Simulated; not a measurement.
# AlGaAs2 interface cell: levels of theory, part 2 of 2

The task, for AlGaAs2 interface cell: compare levels of theory; the runs are relaxing the atoms and single point.

DFT PBEsol, scalar-relativistic, plane waves, PAW, and further levels as typed in the inputs. The steps go on from the part before.

### 5 Single point: r2SCAN

It takes the final geometry of step 2.

Contents of input.yaml:

```yaml
crystal:
  lattice:
    - [3.997274634, 0.0, 0.0]
    - [0.0, 3.997274634, 0.0]
    - [0.0, 0.0, 5.653]
  atoms:
    - { symbol: Ga, position: [0.0, 0.0, 0.0] }
    - { symbol: As, position: [0.5, 0.0, 0.250168719] }
    - { symbol: Al, position: [0.5, 0.5, 0.5] }
    - { symbol: As, position: [0.0, 0.5, 0.749831281] }
scf:
  occupations: { method: fixed }
  n_extra_bands: 4
output:
  write_density: true
  write_potential: true
  elf: true
  volumetric_format: npy
kpoints:
  mp_grid: { grid: [6, 6, 4] }
hamiltonian:
  xc: r2scan
```

On the command line:

```bash
dft run input.yaml --threads 4 --pin off --max-ram 11264MiB --backend cpu --events-out ev --progress --plain --runs-dir out
```

Output:

```text
Warning: RAYON_NUM_THREADS=4 ignored (pool sized by the plan → 4); use --threads N
scf.n_extra_bands = 4 over 23 filled bands (N_el = 46.0): the run solves 27 bands
Engine: dft, x86_64-unknown-linux-gnu
Pseudopotentials: kind: paw
Pseudopotential: Ga, paw, valence charge 13, recommended cutoff 500 eV (meta_gga), Ga.paw
Pseudopotential: As, paw, valence charge 15, recommended cutoff 500 eV (meta_gga), As.paw
Pseudopotential: Al, paw, valence charge 3, recommended cutoff 500 eV (meta_gga), Al.paw
Functional definition: r2SCAN
  parameter k0 = 0.174
  parameter k1 = 0.065
  parameter a1 = 4.9479
  exchange = r2scan_x(k0 = k0, k1 = k1, a1 = a1)
  correlation = r2scan_c
Crystal: 4 atoms, lattice volume = 90.325 Å³
Basis set: ecut = 500 eV, 2301 PW (Γ), exchange–correlation on 120×120×180 points (64 copies of the dense FFT grid, shifted against one another)
Bands: 27, of which v1, the nominal top of the filled ones, is band 23 counted from 1 (22 counted from 0)
Symmetry: 8 space group operations
Space group: P-4m2 (ITA 115), of the structure as read, at distance tolerance 4.5e-5 Å
k-points: 30 of 144 (time reversal used)
Non-local potential: Ga, projectors of the file, l = 0: 2, l = 1: 2, l = 2: 3, l = 3: 1
Non-local potential: As, projectors of the file, l = 0: 2, l = 1: 2, l = 2: 3, l = 3: 1
Non-local potential: Al, projectors of the file, l = 0: 2, l = 1: 2, l = 2: 1
PAW form: soft (Blöchl's): semilocal exchange-correlation on the pseudo side does not see the compensation charge
PAW frozen core: Ga, regenerated for the run's functional (the file was generated under x = pbe(κ = 0.804, μ = 0.2195149727645171), c = pbe(β = 0.06672455060314922))
PAW frozen core: As, regenerated for the run's functional (the file was generated under x = pbe(κ = 0.804, μ = 0.2195149727645171), c = pbe(β = 0.06672455060314922))
PAW frozen core: Al, regenerated for the run's functional (the file was generated under x = pbe(κ = 0.804, μ = 0.2195149727645171), c = pbe(β = 0.06672455060314922))
PAW one-centre angular grid: Ga, 590 points (default); XC on 160 Gauss nodes
PAW one-centre angular grid: As, 590 points (default); XC on 160 Gauss nodes
PAW one-centre angular grid: Al, 302 points (default); XC on 160 Gauss nodes
Initial density: superposition of atomic densities (neutral atoms: chi_scale 0, normalization atom), corrected by the library's trained network
Initial wavefunctions: pseudopotential atomic-orbital guess
Functional: x = r2scan, c = r2scan; τ floored in thin density (d = 2e-4 eV/Å³)
SCF iter   1: F=—  HF=-14061.942567 eV  |F-HF|=—  |Δ(HF+E_count)|=         —  Δρ=6.07e-3  dr2=2.11e-2  dr2_τ=1.37e-2  ethr=1.77e-3  ⟨swp⟩=5.0  Hψ=2998  notcnv=0  defer=53
preconditioner: auto → Resta (q_TF=auto, 2.438 Å⁻¹)  ε∞=3.4  [insulator: Δε(μ)=1.449 eV  Ē_g=12.964 eV  n_scr=20 (ndim 8)  ℏωp=19.9 eV  f_vac=0.036  ε∞_Penn≈3.4]
SCF iter   2: F=—  HF=-14061.973487 eV  |F-HF|=—  |Δ(HF+E_count)|=   3.09e-2  Δρ=2.07e-3  dr2=4.41e-3  dr2_τ=5.54e-5  ethr=4.58e-5  ⟨swp⟩=2.9  Hψ=1852  notcnv=0  defer=60
SCF iter   3: F=—  HF=-14061.972929 eV  |F-HF|=—  |Δ(HF+E_count)|=   5.58e-4  Δρ=1.53e-3  dr2=1.70e-3  dr2_τ=1.24e-5  ethr=9.60e-6  ⟨swp⟩=2.0  Hψ=1260  notcnv=0  defer=60
SCF iter   4: F=—  HF=-14061.972873 eV  |F-HF|=—  |Δ(HF+E_count)|=   5.62e-5  Δρ=2.46e-4  dr2=4.78e-5  dr2_τ=1.66e-6  ethr=3.71e-6  ⟨swp⟩=2.7  Hψ=1443  notcnv=0  defer=60
SCF iter   5: F=—  HF=-14061.972856 eV  |F-HF|=—  |Δ(HF+E_count)|=   1.71e-5  Δρ=1.24e-4  dr2=1.26e-5  dr2_τ=2.39e-7  ethr=1.04e-7  ⟨swp⟩=2.0  Hψ=1500  notcnv=0  defer=35
SCF iter   6: F=—  HF=-14061.972861 eV  |F-HF|=—  |Δ(HF+E_count)|=   4.54e-6  Δρ=3.54e-5  dr2=1.84e-6  dr2_τ=1.66e-8  ethr=2.74e-8  ⟨swp⟩=2.0  Hψ=1156  notcnv=0  defer=32
SCF iter   7: F=—  HF=-14061.972861 eV  |F-HF|=—  |Δ(HF+E_count)|=   5.23e-7  Δρ=9.91e-6  dr2=1.41e-7  dr2_τ=6.54e-10  ethr=4.00e-9  ⟨swp⟩=2.0  Hψ=1019  notcnv=0  defer=39
SCF iter   8: F=-14061.972861 eV  HF=-14061.972861 eV  |F-HF|=5.75e-10  |Δ(HF+E_count)|=   3.97e-8  Δρ=1.90e-6  dr2=4.55e-9  dr2_τ=6.72e-11  ethr=2.17e-10  ⟨swp⟩=6.0  Hψ=2949  notcnv=0
SCF 1 converged in 8 iterations: F = -14061.972861 eV  dr2 = 4.55e-9
SCF converged after 8 iterations
Free energy (F): -14061.972861 eV
Harris-Foulkes:  -14061.972861 eV  (|F-HF|=5.75e-10)
Internal energy: -14061.972861 eV  (E = F + TS)
E sigma→0 (E₀):  -14061.972861 eV
Fermi energy:    7.071233 eV
--- Per-component energies (eV) ---
  E_band       = -613.900999
  E_kinetic    = 345.880009
  E_local      = -6320.411022  (includes V_loc(G=0)·N_el)
  E_nonlocal   = -902.835931
  E_hartree    = 3250.177979
  E_xc         = -248.007390
  E_vxc        = -259.809970  (∫ρ·V_xc dr)
  E_paw        = -6173.516704  (= ΣΔE_a)
  E_vpaw       = 9.873356  (= ΣTr[D̂ρ^β])
  E_aug_tail   = -0.000053  (compensation charges beyond the density's cutoff)
  E_vtau       = 13.047907  (kinetic-family band-sum trace: ∫τ·v_τ [+ j·A + Jᵃ·Aᵃ] dr)
  E_ewald      = -4009.631756
  E_core_change = -3.627993  (= ΣΔE_core)
  E_smearing   = -0.000000  (= −TS)
  E_closure    = 0.000000  (closes the sum)
  Σ components = -14061.972861   (vs F -14061.972861, Δ=0.00e0)
--- Band table (eV; the first three rows and the last of 30) ---
  k-point 0: bands = ["-28.3087", "-28.3087", "-28.3065", "-28.3061", "-28.2827", "-28.2827", "-28.2819", "-28.2808", "-28.2739", "-28.2738", "-8.0160", "-7.9312", "-7.9312", "-7.8831", "-7.8600", "-5.7117", "-3.3525", "0.7942", "4.5563", "4.5563", "7.0303", "7.0712", "7.0712", "8.6770", "8.9064", "9.6962", "11.4555"]
  k-point 1: bands = ["-28.3087", "-28.3087", "-28.3065", "-28.3061", "-28.2828", "-28.2828", "-28.2818", "-28.2810", "-28.2739", "-28.2738", "-8.0191", "-7.9315", "-7.9315", "-7.8825", "-7.8599", "-5.4830", "-3.8855", "1.6113", "4.8007", "4.8007", "5.5123", "6.4878", "6.4878", "8.9507", "9.8533", "10.5960", "10.8573"]
  k-point 2: bands = ["-28.3086", "-28.3086", "-28.3063", "-28.3063", "-28.2828", "-28.2828", "-28.2814", "-28.2813", "-28.2739", "-28.2738", "-8.0220", "-7.9317", "-7.9317", "-7.8819", "-7.8599", "-4.9726", "-4.6394", "2.9986", "3.8478", "5.3919", "5.3919", "5.6275", "5.6275", "9.4660", "9.8827", "11.0199", "11.1161"]
  k-point 29: bands = ["-28.3093", "-28.3089", "-28.3042", "-28.3042", "-28.2835", "-28.2830", "-28.2821", "-28.2821", "-28.2723", "-28.2723", "-7.9952", "-7.9952", "-7.9026", "-7.8829", "-7.8658", "-3.3054", "-3.3054", "0.5295", "1.6486", "3.5284", "3.6964", "3.9090", "3.9090", "11.9383", "11.9383", "12.3507", "13.0400"]
```

It took 5.1 s on 4 threads of Intel Xeon Platinum 8375C at 2.90GHz (Ice Lake), shared host; peak memory 0.58 GiB.

Density in a lattice plane of the grid's cell (edges 4.00 and 5.65 Å, at 0.000 of the third edge), which holds Ga and As.

Ten even steps from ' ' (0.02 e/Å³) to '@' (52.50 e/Å³):
```
==::                          ::
                                
                                
                                
                                
                                
                                
                                
                                
                                
                                
                                
                                
              ::--::            
            ..--**--..          
              ::--::            
                                
                                
==::                          ::
@@++..                      ..++
```
Columns run along the first of these edges and rows up along the second, over one cell in 16 and 20 even steps from the bottom left corner. Atoms in the plane (fractional): Ga at (0.00, 0.00), As at (0.50, 0.25).

ELF in the same plane.

Values, 12 rows by 8 columns:
```
0.07 0.19 0.23 0.19 0.14 0.19 0.23 0.19
0.24 0.24 0.19 0.06 0.02 0.06 0.19 0.24
0.23 0.18 0.08 0.02 0.01 0.02 0.08 0.18
0.07 0.05 0.03 0.02 0.03 0.02 0.03 0.05
0.02 0.02 0.03 0.11 0.19 0.11 0.03 0.02
0.01 0.03 0.18 0.47 0.59 0.47 0.18 0.03
0.02 0.12 0.47 0.63 0.66 0.63 0.47 0.12
0.07 0.30 0.57 0.53 0.32 0.53 0.57 0.30
0.23 0.50 0.67 0.35 0.25 0.35 0.67 0.50
0.24 0.40 0.78 0.58 0.31 0.58 0.78 0.40
0.07 0.20 0.57 0.73 0.64 0.73 0.57 0.20
0.39 0.09 0.29 0.55 0.53 0.55 0.29 0.09
```
Columns run along the first of these edges and rows up along the second, over one cell in 8 and 12 even steps from the bottom left corner. Atoms in the plane (fractional): Ga at (0.00, 0.00), As at (0.50, 0.25).

Both are smooth fields of the valence electrons: close to the nuclei they are not physical.

Outside the cores ELF peaks at 0.93 on the Al–As line, 1.1 Å from Al; 0.79 on the As–Ga line, 1.2 Å from As.

### 6 Single point: PBE with spin-orbit coupling

It takes the final geometry of step 2.

input.yaml: that of step 5 with these lines changed.

```diff
@@ -13,7 +13,3 @@
   n_extra_bands: 4
-output:
-  write_density: true
-  write_potential: true
-  elf: true
-  volumetric_format: npy
+output: {}
 kpoints:
@@ -21,2 +17,6 @@
 hamiltonian:
-  xc: r2scan
+  xc: pbe
+  pseudopotentials: { kind: paw_fr }
+magnetization:
+  noncollinear: true
+  spin_orbit: true
```

On the command line:

```bash
dft run input.yaml --threads 4 --pin off --max-ram 11264MiB --backend cpu --events-out ev --progress --plain --runs-dir out
```

Output (excerpt; [...] marks lines left out):

```text
Warning: RAYON_NUM_THREADS=4 ignored (pool sized by the plan → 4); use --threads N
scf.n_extra_bands = 4 over 46 filled bands (N_el = 46.0): the run solves 50 bands
[...]
Pseudopotentials: kind: paw_fr
Pseudopotential: Ga, paw_fr, valence charge 13, recommended cutoff 420 eV (normal), Ga.paw#standard-fr
Pseudopotential: As, paw_fr, valence charge 15, recommended cutoff 420 eV (normal), As.paw#standard-fr
Pseudopotential: Al, paw_fr, valence charge 3, recommended cutoff 420 eV (normal), Al.paw#standard-fr
Functional definition: PBE
[...]
non-collinear run that drives no moment, with spin-orbit: no starting moment large enough to seed its density (crystal.atoms[].spin), no starting occupations that ask for one, no magnetisation constraint and no magnetic field, so the semilocal B_xc is pinned to zero
Crystal: 4 atoms, lattice volume = 90.325 Å³
Basis set: ecut = 420 eV, 1787 PW (Γ)
[...]
spin=Noncollinear: Resta preconditioning applied to the charge; magnetization (m_x, m_y, m_z) channels mix plain (no charge-response kernel on spin).
[...]
SCF iter   8: F=-14034.745861 eV  HF=-14034.745861 eV  |F-HF|=1.48e-7  |Δ(HF+E_count)|=   1.36e-5  Δρ=9.14e-6  dr2=7.02e-8  dr2_m=0.00e0 (ungated)  ethr=2.17e-10  |M|=0.00e0 ∫|m|=0.00e0 μB  |m|>n=0.0e0 m-floor=0.0e0 τ_xc=0.0e0  ⟨swp⟩=2.0  Hψ=4885  notcnv=0
[...]
SCF converged after 8 iterations
Magnetization: |M| = 0.0000 μB,  M = (+0.0000, +0.0000, +0.0000) μB
Absolute magnetization: 0.0000 μB (∫|m|)
  site 0: m = (+0.0000, +0.0000, +0.0000) μB, |m| = 0.0000 μB  (R = 1.01 Å)
  site 1: m = (+0.0000, +0.0000, +0.0000) μB, |m| = 0.0000 μB  (R = 1.01 Å)
  site 2: m = (+0.0000, +0.0000, +0.0000) μB, |m| = 0.0000 μB  (R = 1.01 Å)
  site 3: m = (+0.0000, +0.0000, +0.0000) μB, |m| = 0.0000 μB  (R = 1.01 Å)
Free energy (F): -14034.745861 eV
[...]
E sigma→0 (E₀):  -14034.745861 eV
Fermi energy:    7.402750 eV
[...]
```

It took 8.7 s on 4 threads of Intel Xeon Platinum 8375C at 2.90GHz (Ice Lake), shared host; peak memory 0.88 GiB.

### 7 Results

What follows sums up all 2 parts.

| step | level | energy (eV) | gap on the mesh (eV) | time |
| --- | --- | --- | --- | --- |
| 2 | PBEsol | -13895.271 | 1.04 | 4.5 s |
| 3 | LDA | -13768.749 | n/a | 1.5 s |
| 4 | PBE | -14034.410 | n/a | 2 s |
| 5 | r2SCAN | -14061.973 | 1.50 | 5.1 s |
| 6 | PBE with spin-orbit coupling | -14034.746 | n/a | 8.7 s |

Totals of different systems or levels have different zeros; only balanced differences at one level mean anything.

**Reading.** The rows set the runs side by side; convergence of the settings was not tested in this session.

The gaps are Kohn-Sham values of a semilocal functional, not quasiparticle or optical gaps. Such gaps usually fall short of the measured ones.
